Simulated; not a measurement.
Debugging a comparison of enthalpies under pressure of two structures of Al2Zn (Python API).

`run_transition.py`
```python
# -*- coding: utf-8 -*-
'''Enthalpies of two structures of Al2Zn under pressure.'''

import warnings

import dft
import numpy as np


def fluorite(a_site, b_site, a):
    return (
        dft.Lattice.fcc(a)
        .space_group(231)
        .atom(a_site, (0, 0, 0))
        .atom(b_site, (0.25, 0.25, 0.25))
        .primitive()
    )


def alb2(a_site, b_site, a):
    return (
        dft.Lattice.from_parameters(a, a, 1.1 * a, alpha=90, beta=90, gamma=120)
        .space_group(191)
        .atom(a_site, (0, 0, 0))
        .atom(b_site, (1 / 3, 2 / 3, 0.5))
    )


def compute(name, crystal, pressure=0.0):
    calc = (
        crystal.calculation()
        .functional('pbe')
        .basis(450)
        .kpoints(spacing=0.33)
        .occupations('gaussian', width=0.1)
    )
    calc = calc.relax(force_tolerance=0.01, max_steps=30, cell=True, pressure=pressure)
    return calc.run(threads=1, pin='off')


def volume_per_atom(outcome):
    return abs(np.linalg.det(outcome.lattice.cell_ang)) / len(outcome.lattice.sites)

warnings.simplefilter('ignore', dft.DeckWarning)

phases = {}
phases['fluorite'] = fluorite('Zn', 'Al', 5.44)
phases['AlB2'] = alb2('Zn', 'Al', 3.43)

# H = E + PV, with 1 eV per cubic angstrom equal to 160.2 GPa
pressures = [0, 5, 10, 20]
enthalpy, volume = {name: [] for name in phases}, {name: [] for name in phases}
for p in pressures:
    for name, crystal in phases.items():
        o = compute(name, crystal, pressure=p)
        volume[name].append(volume_per_atom(o))
        enthalpy[name].append(o.report['energy_sigma0_ev'] / len(o.lattice.sites) + p * volume[name][-1] / 160.21766)
gap = np.array(enthalpy['AlB2']) - np.array(enthalpy['fluorite'])
rows = [(p, va, vb, 1000 * d) for p, va, vb, d in zip(pressures, volume['fluorite'], volume['AlB2'], gap)]
print('| P (GPa) | V fluorite (A^3/atom) | V AlB2 (A^3/atom) | H(AlB2) - H(fluorite) (meV/atom) |')
print('| --- | --- | --- | --- |')
for row in rows:
    print(f'| {row[0]:d} | {row[1]:.3f} | {row[2]:.3f} | {row[3]:+.1f} |')
crossings = [p0 - g0 * (p1 - p0) / (g1 - g0) for p0, p1, g0, g1 in zip(pressures, pressures[1:], gap, gap[1:]) if g0 * g1 < 0]
print('crossing near', [round(float(p), 1) for p in crossings], 'GPa') if crossings else print('no crossing in this range')
```

```console
$ python run_transition.py
Traceback (most recent call last):
  File "run_transition.py", line 47, in <module>
    phases['fluorite'] = fluorite('Zn', 'Al', 5.44)
                         ~~~~~~~~^^^^^^^^^^^^^^^^^^
  File "run_transition.py", line 13, in fluorite
    .space_group(231)
     ~~~~~~~~~~~^^^^^
  ...
dft.errors.InputError: .space_group(231): the space groups are numbered 1 to 230, got 231  [crystal.space_group]
$ echo $?
1
```
(Library frames cut from the traceback.)

Find the fault and give the corrected script.

The fault: space groups are numbered 1 to 230. The correction:

```diff
--- before
+++ after
@@ -12,3 +12,3 @@
         dft.Lattice.fcc(a)
-        .space_group(231)
+        .space_group(225)
         .atom(a_site, (0, 0, 0))
```

With that change:

```console
$ python run_transition.py
| P (GPa) | V fluorite (A^3/atom) | V AlB2 (A^3/atom) | H(AlB2) - H(fluorite) (meV/atom) |
| --- | --- | --- | --- |
| 0 | 17.987 | 17.387 | +136.1 |
| 5 | 16.888 | 16.258 | +117.3 |
| 10 | 16.085 | 15.424 | +97.5 |
| 20 | 14.886 | 14.196 | +55.4 |
no crossing in this range
```

Caveats:
- At a fixed pressure a relaxation lowers the enthalpy F + PV, while F alone can rise.
- Only these two structures are compared, at zero temperature and with their symmetry kept; either may be hypothetical, and another phase may be lower than both. Differences under about 40 meV an atom lie within the error of mesh and functional.
- The cells are prototypes set up for this calculation and needn't exist.
- Timing: 2.2 min on 1 thread of Arm Neoverse V1, on a shared host, peak memory 0.41 GiB.

(A comment or docstring line of the script was reworded after the run, the code is as it ran; lines on the test bed's own set-up are left out of the output.)
